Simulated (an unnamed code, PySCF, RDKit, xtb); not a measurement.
**C3H7AlCl2: which of the isomers drawn lies lowest?**

A sample of isomers of C3H7AlCl2 is drawn. Aim: find which of them has the lowest free energy at 298.15 K, then its properties. The sample is small against all isomers, and the most stable one of this formula need not be in it.

Plan: many cheap relaxations first (GFN2-xTB), then density-functional screening, relaxation at PBE0-D4/def2-SVP, vibrations (at GFN2-xTB) and a final energy. The numbers are computed, not measured.

6 further runs of the same task are left out: 6 set aside as unsound or not needed.

## Step 1: Drawing up candidates

Isomers were drawn by moving bonds and hydrogen atoms under normal valences; this is a sample, not all of them. O–O, O–halogen and N–halogen bonds and N–N–N chains are not drawn. That gives 12 candidates. 11 further drawn patterns joined in a later round (c406, c328, c929, c195, c506, c042, c397, c493 and others).

```tsv
label	SMILES	spin
c006	CC[C@H](Cl)[AlH][Cl]	singlet
c119	[CH3][Al]([Cl])[CH2]CCl	singlet
c130	ClC[CH2][AlH][CH2]Cl	singlet
c152	C[CH](C)[Al]([Cl])[Cl]	singlet
c311	[AlH2][CH2]CC(Cl)Cl	singlet
c469	[AlH2][C@H](Cl)CCCl	singlet
c484	CC[CH2][Al]([Cl])[Cl]	singlet
c764	[CH3][AlH][C@H](Cl)CCl	singlet
c890	C[CH2][Al]([Cl])[CH2]Cl	singlet
c906	ClCC[CH2][AlH][Cl]	singlet
c924	C[C@H](CCl)[AlH][Cl]	singlet
c931	C[C@H](Cl)[Al]([CH3])[Cl]	singlet
```

Candidates are built by distance geometry, with a force field where one applies, in up to four conformers (letters a to d).

## Step 2: Search with GFN2-xTB

All 67 starts are relaxed the same way. One of them, c434a (drawn by moving bonds of c924a, generation 2, embedded by distance geometry and UFF), in full:

Input file start.xyz:

```xyz
13
c434a
C     -0.779637    -0.105614    -0.855455
C     -0.678305     0.653104     0.418458
C     -0.597926    -0.273076     1.721291
Al    -0.474766     0.788610     3.383354
Cl    -2.044586    -1.307272     1.867828
Cl     0.827490    -1.358219     1.633326
H      0.081945    -0.723423    -0.990904
H     -0.828427     0.614866    -1.716480
H     -1.734273    -0.739859    -0.883608
H      0.212819     1.291774     0.428760
H     -1.539522     1.343673     0.538764
H     -0.607089     0.042667     4.727819
H      0.625049     1.968607     3.360389
```

Command:

```console
xtb start.xyz --gfn 2 --opt
```

Output, shortened:

```text
* xtb version 6.7.1
[...]
          :  # basis functions                  49          :
[...]
          :  # electrons                        36          :
[...]
          :  Hamiltonian                  GFN2-xTB          :
[...]
          :  net charge                          0          :
          :  unpaired electrons                  0          :
[...]
   *** convergence criteria satisfied after 18 iterations ***
[...]
   *** GEOMETRY OPTIMIZATION CONVERGED AFTER 34 ITERATIONS ***
[...]
   *** convergence criteria satisfied after 3 iterations ***
[...]
         ::                     SUMMARY                     ::
         :::::::::::::::::::::::::::::::::::::::::::::::::::::
         :: total energy             -20.179505975142 Eh    ::
         :: gradient norm              0.000310562117 Eh/a0 ::
         :: HOMO-LUMO gap              4.697224886206 eV    ::
         ::.................................................::
         :: SCC energy               -20.321129848214 Eh    ::
         :: -> isotropic ES            0.031632217160 Eh    ::
         :: -> anisotropic ES          0.004794297887 Eh    ::
         :: -> anisotropic XC         -0.000589961484 Eh    ::
         :: -> dispersion             -0.010819208760 Eh    ::
         :: repulsion energy           0.141623873072 Eh    ::
         :: add. restraining           0.000000000000 Eh    ::
         :: total charge               0.000000000000 e     ::
         :::::::::::::::::::::::::::::::::::::::::::::::::::::
[...]
        18        2.0000           -0.3895382             -10.5999 (HOMO)
        19                         -0.2169184              -5.9027 (LUMO)
[...]
     #   Z          covCN         q      C6AA      α(0)
     1   6          3.751    -0.106    22.584     6.777
     2   6          3.845    -0.053    21.499     6.596
     3   6          3.559    -0.018    21.827     6.815
     4  13          4.087     0.341    93.967    19.753
     5  17          1.794    -0.051   100.773    15.358
     6  17          1.794    -0.051   100.775    15.358
     7   1          0.925     0.043     2.405     2.425
     8   1          0.925     0.042     2.424     2.435
     9   1          0.925     0.043     2.404     2.425
    10   1          0.924     0.060     2.196     2.318
    11   1          0.924     0.060     2.196     2.317
    12   1          0.881    -0.156     8.021     4.433
    13   1          0.885    -0.156     8.024     4.434
[...]
     #   Z sym  total        # sym  WBO       # sym  WBO       # sym  WBO
 ---------------------------------------------------------------------------
     1   6      3.994 --     2      1.007     8      0.986     7      0.985
                             9      0.985
     2   6      3.995 --     3      1.041     1      1.007    10      0.958
                            11      0.958
     3   6      3.372 --     2      1.041     5      0.845     6      0.845
                             4      0.574
     4  13      3.409 --    13      0.884    12      0.880     3      0.574
                             6      0.525     5      0.525
     5  17      1.474 --     3      0.845     4      0.525
     6  17      1.474 --     3      0.845     4      0.525
     7   1      0.998 --     1      0.985
     8   1      0.997 --     1      0.986
     9   1      0.998 --     1      0.985
[...]
molecular dipole:
                 x           y           z       tot (Debye)
 q only:       -0.078       0.194      -0.798
   full:       -0.109      -0.122      -0.777       2.017
molecular quadrupole (traceless):
[...]
          | TOTAL ENERGY              -20.179505975142 Eh   |
          | GRADIENT NORM               0.000310562117 Eh/α |
          | HOMO-LUMO GAP               4.697224886206 eV   |
           -------------------------------------------------
[...]
```

## Step 3: What the search left

67 of the 67 relaxations converged; the search merged 11 into others by its test of bonds and energy. 56 distinct structures remain, the lowest 22 here:

```tsv
label	start	SMILES after	spin	energy (kcal/mol)	note
c484b	drawn	CC[CH2][Al]([Cl])[Cl]	singlet	0.0	
c484a	drawn	CC[CH2][Al]([Cl])[Cl]	singlet	1.5	
c152b	drawn	C[CH](C)[Al]([Cl])[Cl]	singlet	4.9	
c929a	drawn	[CH3][CH]1[CH2][AlH]([Cl])[Cl]1 ‡	singlet	25.8	bonds changed
c328a	drawn	[CH3][C]1([CH3])[Cl][AlH]1[Cl] ‡	singlet	29.2	bonds changed
c924c	drawn	[CH3][CH]1[CH2][Cl][AlH]1[Cl] ‡	singlet	32.7	bonds changed
c006a	drawn	[CH3][CH2][CH]1[Cl][AlH]1[Cl] ‡	singlet	33.0	bonds changed
c006c	drawn	[CH3][CH2][CH]1[Cl][AlH]1[Cl] ‡	singlet	33.3	bonds changed
c006d	drawn	[CH3][CH2][CH]1[Cl][AlH]1[Cl] ‡	singlet	33.5	bonds changed
c924b	drawn	[CH3][CH]1[CH2][Cl][AlH]1[Cl] ‡	singlet	33.6	bonds changed
c006b	drawn	[CH3][CH2][CH]1[Cl][AlH]1[Cl] ‡	singlet	33.7	bonds changed
c328b	drawn	[CH3][C]1([CH3])[Cl][AlH]1[Cl] ‡	singlet	41.6	bonds changed
c906c	drawn	ClCC[CH2][AlH][Cl]	singlet	44.9	
c906d	drawn	ClCC[CH2][AlH][Cl]	singlet	45.1	
c119c	drawn	[CH3][Al]1([Cl])[CH2][CH2][Cl]1 ‡	singlet	45.2	bonds changed
c119d	drawn	[CH3][Al]1([Cl])[CH2][CH2][Cl]1 ‡	singlet	45.7	bonds changed
c906a	drawn	ClCC[CH2][AlH][Cl]	singlet	45.9	
c906b	drawn	ClCC[CH2][AlH][Cl]	singlet	46.2	
c924a	drawn	C[C@H](CCl)[AlH][Cl]	singlet	46.3	
c931d	drawn	[CH3][CH]1[Cl][Al]1([CH3])[Cl] ‡	singlet	47.5	bonds changed
c931b	drawn	[CH3][CH]1[Cl][Al]1([CH3])[Cl] ‡	singlet	47.5	bonds changed
c931a	drawn	[CH3][CH]1[Cl][Al]1([CH3])[Cl] ‡	singlet	47.5	bonds changed
```

‡ marks the bonded skeleton alone, with all bonds drawn single: no Lewis structure was assigned that passes a check against the bond lengths.

## Step 4: Single points on the low minima

A choice of the minima (the low ones first, few conformers of a pattern, up to a cap) and the lowest that fell apart get a single point at r2SCAN-D4/def2-SVP on the tight-binding geometry, and one at HF/STO-3G for comparison. Some singlets are also tried as triplets at the same geometry (label ending in t). The first, c152b:

Input file input.yaml:

```yaml
crystal:
  periodic: [false, false, false]
  atoms:
    - {symbol: C, position_ang: [-0.238655, -0.316147, 0.517118]}
    - {symbol: C, position_ang: [-1.573315, -0.940839, 0.084284]}
    - {symbol: C, position_ang: [-2.723600, -0.002828, 0.478040]}
    - {symbol: Al, position_ang: [-1.819860, -2.789210, 0.884219]}
    - {symbol: Cl, position_ang: [-1.903151, -2.998839, 2.907351]}
    - {symbol: Cl, position_ang: [-1.982368, -4.437166, -0.297823]}
    - {symbol: H, position_ang: [-0.132327, 0.686047, 0.099811]}
    - {symbol: H, position_ang: [0.602014, -0.920998, 0.178565]}
    - {symbol: H, position_ang: [-0.186244, -0.236973, 1.602414]}
    - {symbol: H, position_ang: [-1.565587, -1.019752, -1.013208]}
    - {symbol: H, position_ang: [-2.790943, 0.087671, 1.561574]}
    - {symbol: H, position_ang: [-2.562466, 0.993982, 0.065512]}
    - {symbol: H, position_ang: [-3.676588, -0.379083, 0.107635]}
basis:
  gaussian: {orbitals: def2-SVP}
output: {orbitals: {seedname: orbitals}}
scf: {lower_state_search: "off"}
hamiltonian: {xc: r2scan, dispersion: d4}
```

Command:

```console
dft run input.yaml --threads 2 --pin off --max-ram 6090MiB --events-out events.jsonl --progress --plain --runs-dir runs
```

Output, shortened:

```text
Warning: RAYON_NUM_THREADS=2 ignored (pool sized by the plan → 2); use --threads N
Functional definition: r2SCAN
  name "r2SCAN"
[...]
1463 factors; their error is unknown
[...]
mean field -34855.01428850 eV, -1280.8981495252 hartree, gradient 7.1e-6 eV, S^2 0.000000; 0 other end points of the search recorded, 0 dependent functions left out
reference -34855.01429991 eV, -1280.8981499445 hartree; 36, 36 occupied and 95, 95 virtual orbitals, 1463 factors
Total energy: -34855.10113966 eV, -1280.9013412464 hartree
Checks for a lower state left out: stability, starts, cluster_reference, orbital_swaps, neighbouring_geometries, increment
```

Run time: 3.9 s. Hardware: 2 threads of Arm Neoverse V1, shared host; peak memory 0.17 GiB.

Relative energies in kcal/mol, each column from its lowest structure that stays in one piece:

```tsv
label	SMILES	spin	GFN2-xTB	HF/STO-3G	r2SCAN-D4/def2-SVP
c484b	CC[CH2][Al]([Cl])[Cl]	singlet	0.0	1.3	0.0
c484a	CC[CH2][Al]([Cl])[Cl]	singlet	1.5	0.0	0.6
c152b	C[CH](C)[Al]([Cl])[Cl]	singlet	4.9	3.4	3.5
c929a	[CH3][CH]1[CH2][AlH]([Cl])[Cl]1 ‡	singlet	25.8	59.6	47.8
c328a	[CH3][C]1([CH3])[Cl][AlH]1[Cl] ‡	singlet	29.2	63.6	49.6
c152bt	C[CH](C)[Al]([Cl])[Cl]	triplet	–	–	121.2
c484bt	CC[CH2][Al]([Cl])[Cl]	triplet	–	–	128.2
```

‡ marks the bonded skeleton alone, with all bonds drawn single: no Lewis structure was assigned that passes a check against the bond lengths.

## Step 5: Third filter: density-functional geometries

3 candidates are relaxed at PBE0-D4/def2-SVP (chosen among the lowest in one piece). The first, c152b:

input.yaml, as its differences from that of step 4:

```diff
@@ -17,5 +17,10 @@
 basis:
-  gaussian: {orbitals: def2-SVP}
-output: {orbitals: {seedname: orbitals}}
-scf: {lower_state_search: "off"}
-hamiltonian: {xc: r2scan, dispersion: d4}
+  gaussian:
+    orbitals: def2-SVP
+hamiltonian:
+  xc: {name: PBE0}
+  dispersion: d4
+scf:
+  lower_state_search: "off"
+relax:
+  f_tol: 0.006
```

Command:

```console
dft run input.yaml --threads 2 --pin off --max-ram 6090MiB --events-out events.jsonl --progress --plain --runs-dir runs
```

Output, shortened:

```text
Warning: RAYON_NUM_THREADS=2 ignored (pool sized by the plan → 2); use --threads N
[...]
Functional definition: PBE0
  name "PBE0"
[...]
1390 factors; integrals over basis functions are off by at most 4.2e-4 eV
[...]
mean field -34844.04804659 eV, -1280.4951475680 hartree, gradient 2.9e-6 eV, S^2 0.000000; 0 other end points of the search recorded, 0 dependent functions left out
[...]
reference -34844.04807609 eV, -1280.4951486524 hartree; 36, 36 occupied and 95, 95 virtual orbitals, 1390 factors
relax step   1: F+E_penalty+E_count = -34844.33300601 eV  Δ(F+E_penalty+E_count) = +0.000e0 eV  max|allowed force component| = 2.080e0 eV/Å  Δτ_max = 0.0000 Å  (15 SCF iters, accepted)
[...]
relax step   5: F+E_penalty+E_count = -34844.49345926 eV  Δ(F+E_penalty+E_count) = -2.675e-5 eV  max|allowed force component| = 9.759e-3 eV/Å  Δτ_max = 0.0009 Å  (12 SCF iters, accepted)
[...]
Atom 4 at    -1.899421    -2.974561     2.928149 Å, force     0.000120     0.000140    -0.000032 eV/Å
Atom 5 at    -1.982897    -4.455608    -0.324750 Å, force    -0.000036    -0.000291     0.000197 eV/Å
Atom 6 at    -0.094890     0.679629     0.102884 Å, force     0.000278     0.000393    -0.000006 eV/Å
Atom 7 at     0.629924    -0.938067     0.180208 Å, force    -0.000084    -0.000146    -0.000024 eV/Å
Atom 8 at    -0.153131    -0.241798     1.616536 Å, force    -0.000092    -0.000338    -0.000019 eV/Å
Atom 9 at    -1.570067    -1.051962    -1.007548 Å, force     0.000030    -0.000003     0.000086 eV/Å
Atom 10 at    -2.823807     0.095306     1.573621 Å, force     0.000010    -0.000237    -0.000085 eV/Å
Atom 11 at    -2.601189     0.997569     0.063473 Å, force    -0.000259     0.000413     0.000007 eV/Å
Atom 12 at    -3.708897    -0.387861     0.109591 Å, force     0.000010     0.000014    -0.000054 eV/Å
Dipole moment:     0.055485     0.417710    -0.194355 e Å
Checks for a lower state left out: stability, starts, cluster_reference, orbital_swaps, neighbouring_geometries, increment
```

Wall time 20 s (2 threads of Arm Neoverse V1, shared host); peak memory 0.29 GiB.

Energy change by step (eV): 0.0000, -0.1514, -0.1600, -0.1604, -0.1605, -0.1605.

After the run. Bond lengths: C1–C2 1.532 Å, C2–C3 1.532 Å, C2–Al4 1.954 Å, Al4–Cl5 2.103 Å, Al4–Cl6 2.101 Å, C1–H7 1.105 Å, C1–H8 1.102 Å, C1–H9 1.103 Å, C2–H10 1.105 Å, C3–H11 1.103 Å, C3–H12 1.104 Å, C3–H13 1.102 Å. Some angles: C1–C2–C3 111.5°, C1–C2–Al4 110.7°, C3–C2–Al4 110.8°, C2–Al4–Cl5 119.9°, C2–Al4–Cl6 123.6°, Cl5–Al4–Cl6 116.5°, C1–C2–H10 108.6°, C3–C2–H10 108.7°, Al4–C2–H10 106.3°, C2–C1–H7 110.8°.

## Step 6: After refinement

```tsv
label	spin	r2SCAN-D4/def2-SVP (kcal/mol)	PBE0-D4/def2-SVP, relaxed (kcal/mol)	time
c484b	singlet	0.0	0.0	44 s
c484a	singlet	0.6	1.0	42 s
c152b	singlet	3.5	3.3	20 s
```

c484b: Bond lengths: C1–C2 1.521 Å, C2–C3 1.531 Å, C3–Al4 1.944 Å, Al4–Cl5 2.101 Å, Al4–Cl6 2.104 Å, C1–H7 1.101 Å, C1–H8 1.106 Å, C1–H9 1.102 Å, C2–H10 1.103 Å, C2–H11 1.104 Å, C3–H12 1.106 Å, C3–H13 1.105 Å. Some angles: C1–C2–C3 112.7°, C2–C3–Al4 113.2°, C3–Al4–Cl5 123.1°, C3–Al4–Cl6 120.7°, Cl5–Al4–Cl6 116.2°, C1–C2–H10 109.2°, C1–C2–H11 109.4°, C3–C2–H10 109.7°, C3–C2–H11 109.8°, C2–C1–H7 112.1°.

c484a: Bond lengths: C1–C2 1.522 Å, C2–C3 1.530 Å, C3–Al4 1.941 Å, Al4–Cl5 2.101 Å, Al4–Cl6 2.100 Å, C1–H7 1.101 Å, C1–H8 1.102 Å, C1–H9 1.102 Å, C2–H10 1.104 Å, C2–H11 1.104 Å, C3–H12 1.107 Å, C3–H13 1.107 Å. Some angles: C1–C2–C3 113.2°, C2–C3–Al4 116.4°, C3–Al4–Cl5 121.6°, C3–Al4–Cl6 121.8°, Cl5–Al4–Cl6 116.6°, C1–C2–H10 109.4°, C1–C2–H11 109.4°, C3–C2–H10 109.8°, C3–C2–H11 109.7°, C2–C1–H7 111.6°.

c152b: Bond lengths: C1–C2 1.532 Å, C2–C3 1.532 Å, C2–Al4 1.954 Å, Al4–Cl5 2.103 Å, Al4–Cl6 2.101 Å, C1–H7 1.105 Å, C1–H8 1.102 Å, C1–H9 1.103 Å, C2–H10 1.105 Å, C3–H11 1.103 Å, C3–H12 1.104 Å, C3–H13 1.102 Å. Some angles: C1–C2–C3 111.5°, C1–C2–Al4 110.7°, C3–C2–Al4 110.8°, C2–Al4–Cl5 119.9°, C2–Al4–Cl6 123.6°, Cl5–Al4–Cl6 116.5°, C1–C2–H10 108.6°, C3–C2–H10 108.7°, Al4–C2–H10 106.3°, C2–C1–H7 110.8°.

## Step 7: Vibrations and thermal terms

The lowest few go on as finalists. In this search the thermal terms come from GFN2-xTB at its own nearest minimum. The first, c152b:

Input file start.xyz:

```xyz
13
c152b
C     -0.227411    -0.334388     0.520178
C     -1.572496    -0.928941     0.090826
C     -2.739503    -0.016078     0.479776
Al    -1.809306    -2.717375     0.842547
Cl    -1.899421    -2.974561     2.928149
Cl    -1.982897    -4.455608    -0.324750
H     -0.094890     0.679629     0.102884
H      0.629924    -0.938067     0.180208
H     -0.153131    -0.241798     1.616536
H     -1.570067    -1.051962    -1.007548
H     -2.823807     0.095306     1.573621
H     -2.601189     0.997569     0.063473
H     -3.708897    -0.387861     0.109591
```

Command:

```console
xtb start.xyz --gfn 2 --ohess tight
```

Output, shortened:

```text
* xtb version 6.7.1
[...]
          :  # basis functions                  49          :
[...]
          :  # electrons                        36          :
[...]
          :  Hamiltonian                  GFN2-xTB          :
[...]
          :  net charge                          0          :
          :  unpaired electrons                  0          :
[...]
   *** convergence criteria satisfied after 14 iterations ***
[...]
   *** GEOMETRY OPTIMIZATION CONVERGED AFTER 6 ITERATIONS ***
[...]
   *** convergence criteria satisfied after 3 iterations ***
[...]
         ::                     SUMMARY                     ::
         :::::::::::::::::::::::::::::::::::::::::::::::::::::
         :: total energy             -20.287168468558 Eh    ::
         :: gradient norm              0.000471792551 Eh/a0 ::
         :: HOMO-LUMO gap              3.756898574452 eV    ::
         ::.................................................::
         :: SCC energy               -20.460276715374 Eh    ::
         :: -> isotropic ES            0.037146327933 Eh    ::
         :: -> anisotropic ES          0.003306463126 Eh    ::
         :: -> anisotropic XC          0.001884263312 Eh    ::
         :: -> dispersion             -0.008999398780 Eh    ::
         :: repulsion energy           0.173108246816 Eh    ::
         :: add. restraining           0.000000000000 Eh    ::
         :: total charge              -0.000000000000 e     ::
         :::::::::::::::::::::::::::::::::::::::::::::::::::::
[...]
        18        2.0000           -0.3852449             -10.4830 (HOMO)
        19                         -0.2471817              -6.7262 (LUMO)
[...]
molecular dipole:
                 x           y           z       tot (Debye)
 q only:        0.085       0.679      -0.249
   full:        0.074       0.593      -0.230       1.629
molecular quadrupole (traceless):
[...]
          | TOTAL ENERGY              -20.287168468591 Eh   |
          | TOTAL ENTHALPY            -20.182487208186 Eh   |
          | TOTAL FREE ENERGY         -20.228158446081 Eh   |
          | GRADIENT NORM               0.000471675845 Eh/α |
[...]
```

## Step 8: Zero-point energy and free-energy terms

As xtb prints them, at 298.15 K, with its own treatment of low modes:

```tsv
label	SMILES	spin	lowest mode (cm⁻¹)	zero-point (kcal/mol)	G − E (kcal/mol)
c484b	CC[CH2][Al]([Cl])[Cl]	singlet	29	59.2	37.2
c484a	CC[CH2][Al]([Cl])[Cl]	singlet	29	59.3	36.9
c152b	C[CH](C)[Al]([Cl])[Cl]	singlet	18i	59.3	37.0
```

c152b keeps an imaginary mode, a small one that points to a nearly free motion; the harmonic terms are rough for it.

## Step 9: The final energy

Each finalist gets a single point at CCSD(T)/def2-SVP + MP2/def2-TZVPP - MP2/def2-SVP.

c484b, CCSD(T)/def2-SVP:

Input file input.yaml:

```yaml
crystal:
  periodic: [false, false, false]
  atoms:
    - {symbol: C, position_ang: [-0.019727, -0.529691, -0.221319]}
    - {symbol: C, position_ang: [0.206144, -0.561639, 1.282679]}
    - {symbol: C, position_ang: [-0.225155, 0.735113, 1.972696]}
    - {symbol: Al, position_ang: [-2.090683, 1.184625, 1.659717]}
    - {symbol: Cl, position_ang: [-2.771076, 3.158335, 1.422959]}
    - {symbol: Cl, position_ang: [-3.556316, -0.321078, 1.560176]}
    - {symbol: H, position_ang: [0.318436, -1.455695, -0.710540]}
    - {symbol: H, position_ang: [-1.094469, -0.420821, -0.459925]}
    - {symbol: H, position_ang: [0.514934, 0.311580, -0.691789]}
    - {symbol: H, position_ang: [-0.345983, -1.414064, 1.713782]}
    - {symbol: H, position_ang: [1.272625, -0.758981, 1.489542]}
    - {symbol: H, position_ang: [-0.070110, 0.673075, 3.065562]}
    - {symbol: H, position_ang: [0.392442, 1.586484, 1.634249]}
basis:
  gaussian:
    orbitals: def2-SVP
correlation:
  method: ccsd_t
  frozen_orbitals: {H: 0, Cl: 5, C: 1, Al: 5}
```

Command:

```console
dft run input.yaml --threads 2 --pin off --max-ram 6090MiB --events-out events.jsonl --progress --plain --runs-dir runs
```

Output, shortened:

```text
Warning: RAYON_NUM_THREADS=2 ignored (pool sized by the plan → 2); use --threads N
Functional definition: HF
  name "HF"
[...]
1282 factors; integrals over basis functions are off by at most 1.2e-3 eV
[...]
mean field -34784.59674917 eV, -1278.3103526857 hartree, gradient 1.7e-6 eV, S^2 0.000000; 0 other end points of the search recorded, 0 dependent functions left out
18 core orbitals not correlated: weight in the atoms' cores, before any rotation towards them, 1.000 or more for the frozen orbitals, at most 0.000 for the correlated occupied ones
reference -34784.59674917 eV, -1278.3103526857 hartree; 18, 18 occupied and 95, 95 virtual orbitals, 1282 factors
second order -20.51256180 eV of doubles, -0.00000000 eV of singles
cycle   1  -21.83462121 eV  change    -1.3e0 eV  update   8.7e-2
[...]
cycle   8  -22.39218568 eV  change   -1.3e-5 eV  update   2.9e-5
perturbative correction -0.59178480 eV, -0.0217476901 hartree
Total energy: -34807.58071965 eV, -1279.1549980215 hartree
```

Run time: 24 s. Hardware: 2 threads of Arm Neoverse V1, shared host; peak memory 0.77 GiB.

[end of part 1 of 2]
